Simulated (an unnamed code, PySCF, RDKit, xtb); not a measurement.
# CH5NZn: ranking a sample of isomers, part 2 of 2

Which of a sample of isomers of CH5NZn is the most stable in the gas at 298.15 K, and what are its properties? The sample is small against all isomers, and the most stable one of this formula need not be in it. One structure proposed beforehand is put among the starts (marked given), to see whether the search confirms or beats it.

xtb, the unnamed code and PySCF; isolated molecules.

## 11. Free energies and the winner

Energies in kcal/mol from c331; G adds the thermal terms to the CCSD(T)/def2-TZVP energy. The columns left of the relaxed level are at the tight-binding geometries.

```
label             SMILES     spin  r2SCAN-D4/def2-SVP  PBE0-D4/def2-SVP  HF/def2-TZVP  MP2/def2-TZVP  CCSD(T)/def2-TZVP     G  share at equilibrium     T1
 c331     [CH3][Zn][NH2]  singlet                 0.0               0.0           0.0            0.0                0.0   0.0               100.0 %  0.015
 c557  [NH2][CH][ZnH2] ‡  singlet                60.3              61.3          59.3           76.1               69.3  65.0               < 0.1 %  0.018
c954t   [CH3][N][ZnH2] ‡  triplet                88.1              89.7          58.9          112.2               99.5  91.7               < 0.1 %  0.019
```

‡ marks the bonded skeleton alone, with all bonds drawn single: no Lewis structure was assigned that passes a check against the bond lengths.

Lowest found: c331, `[CH3][Zn][NH2]`, a singlet of point group C1. Bond lengths: C1–Zn3 1.933 Å, N2–Zn3 1.821 Å, C1–H4 1.102 Å, C1–H5 1.102 Å, C1–H6 1.102 Å, N2–H7 1.017 Å, N2–H8 1.017 Å. Angles: C1–Zn3–N2 175.9°, Zn3–C1–H4 111.1°, Zn3–C1–H5 111.8°, Zn3–C1–H6 111.2°, Zn3–N2–H7 119.0°, Zn3–N2–H8 119.0°, H4–C1–H5 107.6°, H4–C1–H6 107.4°, H5–C1–H6 107.7°, H7–N2–H8 107.2°.

```xyz
8

C    -1.0114    1.2029   -0.4475
N     1.1255   -1.5629    0.9170
Zn    0.1337   -0.2098    0.2076
H    -1.9427    0.7936   -0.8715
H    -0.5195    1.7954   -1.2351
H    -1.2947    1.8938    0.3629
H     2.0206   -1.3451    1.3471
H     1.2493   -2.4174    0.3804
```

## 12. Density, orbitals and dipole (PBE0/def2-TZVPD)

Contents of input.yaml:

```yaml
crystal:
  periodic: [false, false, false]
  atoms:
    - symbol: C
      position_ang: [-1.011441, 1.202946, -0.447549]
    - symbol: "N"
      position_ang: [1.125514, -1.562858, 0.916993]
    - symbol: Zn
      position_ang: [0.133711, -0.209757, 0.207593]
    - symbol: H
      position_ang: [-1.942679, 0.793554, -0.871531]
    - symbol: H
      position_ang: [-0.519455, 1.795440, -1.235096]
    - symbol: H
      position_ang: [-1.294748, 1.893772, 0.362933]
    - symbol: H
      position_ang: [2.020595, -1.345086, 1.347078]
    - symbol: H
      position_ang: [1.249347, -2.417410, 0.380357]
basis:
  gaussian:
    orbitals: def2-TZVPD
output:
  forces: true
  orbitals: {seedname: orbitals}
hamiltonian:
  xc: {name: PBE0}
```

Started as:

```console
$ dft run input.yaml --threads 2 --pin off --max-ram 5220MiB --events-out events.jsonl --progress --plain --runs-dir runs
```

Log, shortened:

```text
Warning: RAYON_NUM_THREADS=2 ignored (pool sized by the plan → 2); use --threads N
Functional definition: PBE0
  name "PBE0"
[...]
1145 factors; their error is unknown
[...]
mean field -51019.76854424 eV, -1874.9419115596 hartree, gradient 1.8e-5 eV, S^2 0.000000; 0 other end points of the search recorded, 0 dependent functions left out
[...]
reference -51019.76858666 eV, -1874.9419131186 hartree; 24, 24 occupied and 146, 146 virtual orbitals, 1145 factors
Total energy: -51019.76858666 eV, -1874.9419131186 hartree
Atom 0 at    -1.011441     1.202946    -0.447549 Å, force    -0.183170     0.219635    -0.096465 eV/Å
Atom 1 at     1.125514    -1.562858     0.916993 Å, force     0.334882    -0.236226    -0.005206 eV/Å
Atom 2 at     0.133711    -0.209757     0.207593 Å, force    -0.084754     0.120489    -0.064999 eV/Å
Atom 3 at    -1.942679     0.793554    -0.871531 Å, force     0.253663     0.085233     0.117553 eV/Å
Atom 4 at    -0.519455     1.795440    -1.235096 Å, force    -0.107306    -0.178433     0.215012 eV/Å
Atom 5 at    -1.294748     1.893772     0.362933 Å, force     0.088040    -0.197556    -0.199000 eV/Å
Atom 6 at     2.020595    -1.345086     1.347078 Å, force    -0.244333    -0.036970    -0.101030 eV/Å
Atom 7 at     1.249347    -2.417410     0.380357 Å, force    -0.057022     0.223828     0.134135 eV/Å
Dipole moment:     0.088071     0.057746    -0.134840 e Å
```

It took 2.6 s on 2 threads of Intel Xeon 6975P-C (Granite Rapids), shared host.

## 13. Frequencies after a tight-binding relaxation (GFN2-xTB)

Contents of start.xyz:

```xyz
8
c331
C     -1.011441     1.202946    -0.447549
N      1.125514    -1.562858     0.916993
Zn     0.133711    -0.209757     0.207593
H     -1.942679     0.793554    -0.871531
H     -0.519455     1.795440    -1.235096
H     -1.294748     1.893772     0.362933
H      2.020595    -1.345086     1.347078
H      1.249347    -2.417410     0.380357
```

Started as:

```console
$ xtb start.xyz --gfn 2 --ohess tight
```

Log, shortened:

```text
* xtb version 6.7.1
[...]
          :  # basis functions                  17          :
[...]
          :  # electrons                        16          :
[...]
          :  Hamiltonian                  GFN2-xTB          :
[...]
          :  net charge                          0          :
          :  unpaired electrons                  0          :
[...]
   *** convergence criteria satisfied after 11 iterations ***
[...]
   *** GEOMETRY OPTIMIZATION CONVERGED AFTER 11 ITERATIONS ***
[...]
   *** convergence criteria satisfied after 3 iterations ***
[...]
         ::                     SUMMARY                     ::
         :::::::::::::::::::::::::::::::::::::::::::::::::::::
         :: total energy              -8.102636606782 Eh    ::
         :: gradient norm              0.000255649899 Eh/a0 ::
         :: HOMO-LUMO gap              3.867336730035 eV    ::
         ::.................................................::
         :: SCC energy                -8.200215333393 Eh    ::
         :: -> isotropic ES            0.057504283304 Eh    ::
         :: -> anisotropic ES          0.003127126758 Eh    ::
         :: -> anisotropic XC          0.005699949545 Eh    ::
         :: -> dispersion             -0.002572602217 Eh    ::
         :: repulsion energy           0.097578726611 Eh    ::
         :: add. restraining           0.000000000000 Eh    ::
         :: total charge              -0.000000000000 e     ::
         :::::::::::::::::::::::::::::::::::::::::::::::::::::
[...]
         8        2.0000           -0.3478167              -9.4646 (HOMO)
         9                         -0.2056946              -5.5972 (LUMO)
[...]
     #   Z          covCN         q      C6AA      α(0)
     1   6 C        3.606    -0.197    25.019     7.228
     2   7 N        2.505    -0.474    32.570     8.475
     3  30 Zn       1.616     0.259   122.111    21.586
     4   1 H        0.925     0.044     2.395     2.420
     5   1 H        0.925     0.045     2.389     2.417
     6   1 H        0.925     0.044     2.391     2.418
     7   1 H        0.860     0.140     1.473     1.901
     8   1 H        0.860     0.140     1.473     1.901
[...]
          | TOTAL ENERGY               -8.102636606783 Eh   |
          | TOTAL ENTHALPY             -8.037727502844 Eh   |
          | TOTAL FREE ENERGY          -8.074900780580 Eh   |
          | GRADIENT NORM               0.000255677413 Eh/α |
[...]
```

## 14. Electronic excitations (TD-PBE0/def2-SVPD)

An in-house driver calls PySCF's response routines at TD-PBE0/def2-SVPD; it has no typed input.

Log:

```text
coarse grid: 30104 points
cycle   1  E = -1874.4909837383  dE = -3.438e-01  |g| = 7.401e-01  |ddm| = 3.310e+00
cycle   2  E = -1874.3358066433  dE =  1.552e-01  |g| = 1.159e+00  |ddm| = 2.252e+00
cycle   3  E = -1874.5909280212  dE = -2.551e-01  |g| = 9.729e-02  |ddm| = 1.333e+00
cycle   4  E = -1874.5931421328  dE = -2.214e-03  |g| = 3.578e-02  |ddm| = 1.664e-01
cycle   5  E = -1874.5934023459  dE = -2.602e-04  |g| = 8.225e-03  |ddm| = 3.842e-02
cycle   6  E = -1874.5934146414  dE = -1.230e-05  |g| = 2.351e-03  |ddm| = 1.109e-02
cycle   7  E = -1874.5934157049  dE = -1.063e-06  |g| = 2.396e-04  |ddm| = 2.675e-03
final grid: 62104 points
cycle   8  E = -1874.5934053485  dE = -1.674e-08  |g| = 2.027e-04  |ddm| = 1.569e-03
cycle   9  E = -1874.5934053414  dE =  7.133e-09  |g| = 2.822e-04  |ddm| = 6.180e-04
cycle  10  E = -1874.5934053568  dE = -1.544e-08  |g| = 3.490e-05  |ddm| = 3.505e-04
cycle  11  E = -1874.5934053570  dE = -1.985e-10  |g| = 7.858e-06  |ddm| = 3.523e-05
converged SCF energy = -1874.5934053570

Static polarisability (au): isotropic 47.046, principal 38.955 40.395 61.788

Singlet excitations
state   eV       nm        f      main configurations
  1   5.2904    234.4   0.07094   H->L 0.94
  2   5.4102    229.2   0.00076   H->L+1 0.99
  3   6.2482    198.4   0.02688   H->L+2 0.92
  4   6.7205    184.5   0.01867   H->L+3 0.94
  5   6.9433    178.6   0.04399   H-1->L+1 0.98
  6   7.0197    176.6   0.26022   H-1->L 0.90
  7   7.4302    166.9   0.11442   H-1->L+2 0.93
  8   8.0139    154.7   0.00207   H->L+4 0.82, H->L+7 0.17

Triplet excitations (Tamm-Dancoff, eV): 4.7589 5.3286 5.4697
```

The roots found:

```
excited state  energy (eV)  strength
            1        5.290    0.0709
            2        5.410    0.0008
            3        6.248    0.0269
            4        6.721    0.0187
            5        6.943    0.0440
            6        7.020    0.2602
            7        7.430    0.1144
            8        8.014    0.0021
```

## 15. NMR shieldings (GIAO PBE0/pcSseg-1)

An in-house driver calls PySCF's response routines at GIAO PBE0/pcSseg-1; it has no typed input.

Log:

```text
coarse grid: 30104 points
cycle   1  E = -1874.5536249799  dE = -3.505e-01  |g| = 1.125e+00  |ddm| = 2.528e+00
cycle   2  E = -1874.3069367001  dE =  2.467e-01  |g| = 2.003e+00  |ddm| = 1.348e+00
cycle   3  E = -1874.6889573226  dE = -3.820e-01  |g| = 1.143e-01  |ddm| = 8.299e-01
cycle   4  E = -1874.6906540265  dE = -1.697e-03  |g| = 6.020e-02  |ddm| = 1.108e-01
cycle   5  E = -1874.6914580970  dE = -8.041e-04  |g| = 4.770e-03  |ddm| = 3.966e-02
cycle   6  E = -1874.6914592139  dE = -1.117e-06  |g| = 2.850e-03  |ddm| = 4.291e-03
final grid: 62104 points
cycle   7  E = -1874.6914580831  dE =  2.653e-06  |g| = 4.524e-03  |ddm| = 4.832e-03
cycle   8  E = -1874.6914513687  dE =  6.714e-06  |g| = 7.190e-03  |ddm| = 7.553e-03
cycle   9  E = -1874.6914625669  dE = -1.120e-05  |g| = 1.181e-04  |ddm| = 4.600e-03
cycle  10  E = -1874.6914625692  dE = -2.304e-09  |g| = 2.450e-05  |ddm| = 7.052e-05
cycle  11  E = -1874.6914625692  dE = -3.956e-11  |g| = 8.510e-06  |ddm| = 1.059e-05
converged SCF energy = -1874.6914625692

GIAO shielding tensors (ppm)
atom      isotropic    diamagn.    paramagn.     s11        s22        s33       span
  0 C      203.315     248.761     -45.447    201.360    203.495    205.088      3.728
  1 N      277.183     313.760     -36.578    239.872    284.814    306.862     66.990
  2 Zn    1506.520    2522.489   -1015.969   1018.116   1054.943   2446.501   1428.384
  3 H       31.648      29.337       2.312     26.135     28.238     40.571     14.435
  4 H       31.645      29.460       2.185     25.951     28.392     40.591     14.640
  5 H       31.617      29.218       2.399     26.015     28.247     40.588     14.572
  6 H       32.042      30.514       1.528     24.113     26.484     45.528     21.416
  7 H       32.041      30.568       1.474     24.110     26.485     45.529     21.419
```

Isotropic shieldings (absolute, not shifts):

```
atoms  shielding (ppm)
   C1            203.3
   N2            277.2
  Zn3           1506.5
   H4            31.65
   H5            31.64
   H6            31.62
   H7            32.04
   H8            32.04
```

## 16. The cation at the same geometry (PBE0/def2-TZVPD)

Contents of input.yaml:

```yaml
crystal:
  periodic: [false, false, false]
  atoms:
    - {symbol: C, position_ang: [-1.011441, 1.202946, -0.447549]}
    - {symbol: "N", position_ang: [1.125514, -1.562858, 0.916993]}
    - {symbol: Zn, position_ang: [0.133711, -0.209757, 0.207593]}
    - {symbol: H, position_ang: [-1.942679, 0.793554, -0.871531]}
    - {symbol: H, position_ang: [-0.519455, 1.795440, -1.235096]}
    - {symbol: H, position_ang: [-1.294748, 1.893772, 0.362933]}
    - {symbol: H, position_ang: [2.020595, -1.345086, 1.347078]}
    - {symbol: H, position_ang: [1.249347, -2.417410, 0.380357]}
basis:
  gaussian:
    orbitals: def2-TZVPD
hamiltonian:
  xc: {name: PBE0}
total_charge: 1
magnetization:
  spin_polarized: true
  initial_magnetization: 1
```

Started as:

```console
$ dft run input.yaml --threads 2 --pin off --max-ram 5220MiB --events-out events.jsonl --progress --plain --runs-dir runs
```

Log:

```text
Warning: RAYON_NUM_THREADS=2 ignored (pool sized by the plan → 2); use --threads N
[... 2 set-up lines as earlier in the session ...]
  parameter a = 0.25
  parameter kappa = 0.804
  parameter beta = 0.06672455060314922
  exchange = (1 - a)*pbe_x(kappa = kappa, mu = beta*pi^2/3) + a*exact_x
  correlation = pbe_c(beta = beta)
1145 factors; their error is unknown
mean field evaluation 1: about -50980.1467 eV, gradient 9.4e1 eV
mean field evaluation 2: about -50918.7195 eV, gradient 1.7e2 eV
mean field evaluation 4: about -51002.3458 eV, gradient 4.1e1 eV
mean field evaluation 8: about -51010.7618 eV, gradient 4.8e-1 eV
mean field evaluation 16: about -51010.8508 eV, gradient 3.7e-3 eV
mean field -51010.85083229 eV, -1874.6141916901 hartree, gradient 6.0e-5 eV, S^2 0.756608; 2 other end points of the search recorded, 0 dependent functions left out
reference -51010.85086631 eV, -1874.6141929401 hartree; 24, 23 occupied and 146, 147 virtual orbitals, 1145 factors
Total energy: -51010.85086631 eV, -1874.6141929401 hartree
```

Run time: 4.8 s. Hardware: 2 threads of Intel Xeon 6975P-C (Granite Rapids), shared host; peak memory 0.47 GiB.

Difference from the parent: 8.92 eV.

## 17. The anion at the same geometry (PBE0/def2-TZVPD)

Changes to input.yaml since step 16:

```diff
@@ -1 +1,4 @@
+basis:
+  gaussian:
+    orbitals: def2-TZVPD
 crystal:
@@ -11,8 +14,7 @@
     - {symbol: H, position_ang: [1.249347, -2.417410, 0.380357]}
-basis:
-  gaussian:
-    orbitals: def2-TZVPD
+total_charge: -1
+scf:
+  lower_state_search: "off"
 hamiltonian:
-  xc: {name: PBE0}
-total_charge: 1
+  xc: pbe0
 magnetization:
```

Started as:

```console
$ dft run input.yaml --threads 2 --pin off --max-ram 5220MiB --events-out events.jsonl --progress --plain --runs-dir runs
```

Log, shortened:

```text
Warning: RAYON_NUM_THREADS=2 ignored (pool sized by the plan → 2); use --threads N
[... 2 set-up lines as earlier in the session ...]
[...]
1145 factors; their error is unknown
[...]
mean field -51019.09173739 eV, -1874.9170393667 hartree, gradient 3.8e-6 eV, S^2 0.750178; 0 other end points of the search recorded, 0 dependent functions left out
reference -51019.09177737 eV, -1874.9170408357 hartree; 25, 24 occupied and 145, 146 virtual orbitals, 1145 factors
Total energy: -51019.09177737 eV, -1874.9170408357 hartree
Checks for a lower state left out: stability, starts, cluster_reference, orbital_swaps, neighbouring_geometries, increment
```

It took 6.6 s on 2 threads of Intel Xeon 6975P-C (Granite Rapids), shared host; peak memory 0.48 GiB.

Parent less the species with the added electron: -0.68 eV. The extra electron isn't bound at this geometry, so the number measures the basis, not the molecule.

## 18. The triplet at the same geometry (PBE0/def2-TZVPD)

Contents of input.yaml:

```yaml
crystal:
  periodic: [false, false, false]
  atoms:
    - symbol: C
      position_ang: [-1.011441, 1.202946, -0.447549]
    - symbol: "N"
      position_ang: [1.125514, -1.562858, 0.916993]
    - symbol: Zn
      position_ang: [0.133711, -0.209757, 0.207593]
    - symbol: H
      position_ang: [-1.942679, 0.793554, -0.871531]
    - symbol: H
      position_ang: [-0.519455, 1.795440, -1.235096]
    - symbol: H
      position_ang: [-1.294748, 1.893772, 0.362933]
    - symbol: H
      position_ang: [2.020595, -1.345086, 1.347078]
    - symbol: H
      position_ang: [1.249347, -2.417410, 0.380357]
basis:
  gaussian:
    orbitals: def2-TZVPD
magnetization:
  spin_polarized: true
  initial_magnetization: 2
hamiltonian:
  xc: {name: PBE0}
```

Started as:

```console
$ dft run input.yaml --threads 2 --pin off --max-ram 5220MiB --events-out events.jsonl --progress --plain --runs-dir runs
```

Log, shortened:

```text
Warning: RAYON_NUM_THREADS=2 ignored (pool sized by the plan → 2); use --threads N
[... 7 set-up lines as earlier in the session ...]
1145 factors; their error is unknown
mean field evaluation 1: about -50998.5295 eV, gradient 7.0e1 eV
mean field evaluation 2: about -50969.7872 eV, gradient 1.3e2 eV
mean field evaluation 4: about -51013.1540 eV, gradient 1.9e1 eV
mean field evaluation 8: about -51014.9816 eV, gradient 4.0e-1 eV
mean field evaluation 16: about -51015.0743 eV, gradient 3.5e-3 eV
mean field evaluation 32: about -51014.6404 eV, gradient 3.6e0 eV
mean field -51015.07434502 eV, -1874.7694029203 hartree, gradient 1.2e-5 eV, S^2 2.004254; 6 other end points of the search recorded, 0 dependent functions left out
reference -51015.07443256 eV, -1874.7694061370 hartree; 25, 23 occupied and 145, 147 virtual orbitals, 1145 factors
Total energy: -51015.07443256 eV, -1874.7694061370 hartree
```

Run time: 6.3 s. Hardware: 2 threads of Intel Xeon 6975P-C (Granite Rapids), shared host; peak memory 0.48 GiB.

It lies 4.69 eV above the singlet.

## 19. Stability of the closed-shell solution (PBE0/def2-SVP)

Contents of input.py:

```python
from pyscf import gto, dft

system = gto.M(
    atom=[
    ('C', (-1.011441, 1.202946, -0.447549)),
    ('N', (1.125514, -1.562858, 0.916993)),
    ('Zn', (0.133711, -0.209757, 0.207593)),
    ('H', (-1.942679, 0.793554, -0.871531)),
    ('H', (-0.519455, 1.795440, -1.235096)),
    ('H', (-1.294748, 1.893772, 0.362933)),
    ('H', (2.020595, -1.345086, 1.347078)),
    ('H', (1.249347, -2.417410, 0.380357)),
],
    charge=0,
    verbose=3,
    max_memory=3720,
    basis='def2-svp',
)

mf = dft.RKS(system, xc='pbe0')
mf = mf.density_fit(auxbasis='def2-universal-jkfit')
mf.max_cycle = 100
mf.grids.level = 3
mf.kernel()
if not mf.converged:
    mf = mf.newton().run(mf.mo_coeff, mf.mo_occ)

e_final = mf.e_tot
print('Final energy', e_final)
mo_i, mo_e, stable_i, stable_e = mf.stability(internal=True, external=True, return_status=True)
print('stable: internal', stable_i, 'external', stable_e)
```

Started as:

```console
$ OMP_NUM_THREADS=2 python input.py
```

Log:

```text
converged SCF energy = -1874.56737417166
Final energy -1874.5673741716591
<class 'pyscf.df.df_jk.DFRKS'> wavefunction is stable in the internal stability analysis
<class 'pyscf.df.df_jk.DFRKS'> wavefunction is stable in the real -> complex stability analysis
<class 'pyscf.df.df_jk.DFRKS'> wavefunction is stable in the RHF/RKS -> UHF/UKS stability analysis
stable: internal True external True
```

## 20. Results

What follows sums up all 2 parts.

| quantity | value |
| --- | --- |
| lowest structure found | [CH3][Zn][NH2], singlet, C1 |
| next finalist | [NH2][CH][ZnH2] ‡, singlet, 65.0 kcal/mol higher in G |
| share at equilibrium, among the finalists | 100.0 % |
| funnel | 8 starts, 4 minima at GFN2-xTB, 7 screening runs, 3 relaxed, 3 ranked |
| harmonic wavenumbers, lowest and highest (PBE0-D4/def2-SVP) | 8i and 3666 cm⁻¹ |
| rotational constants, same geometry | 3.539, 0.14, 0.1387 cm⁻¹ |
| dipole moment (PBE0/def2-TZVPD) | 0.82 D |
| HOMO energy (PBE0/def2-TZVPD) | -6.67 eV |
| LUMO energy (PBE0/def2-TZVPD) | -0.25 eV |
| HOMO–LUMO gap (PBE0/def2-TZVPD) | 6.42 eV |
| lowest excitation (TD-PBE0/def2-SVPD) | 5.29 eV (f = 0.071) |
| strongest of the states computed, same level | 7.02 eV (f = 0.260) |
| lowest triplet excitation, same level, Tamm-Dancoff | 4.76 eV |
| vertical ionisation energy | 8.92 eV |
| vertical electron affinity | -0.68 eV (unbound: the value depends on the basis) |
| vertical triplet less singlet | +4.69 eV |

In words: `[CH3][Zn][NH2]` comes out lowest. Among the finalists first place is clear (65.0 kcal/mol); structures outside the list aren't covered. r2SCAN-D4/def2-SVP, PBE0-D4/def2-SVP, HF/def2-TZVP and MP2/def2-TZVP already put its bonding pattern lowest among the structures in one piece. The structure proposed beforehand is the winner. Lowest found is not proven lowest: the search is finite, and each finalist counts with one conformer. Only 1 drawn pattern was tried, so whole families of isomers are missing, and the result ranks this sample alone.

‡ marks the bonded skeleton alone, with all bonds drawn single: no Lewis structure was assigned that passes a check against the bond lengths.
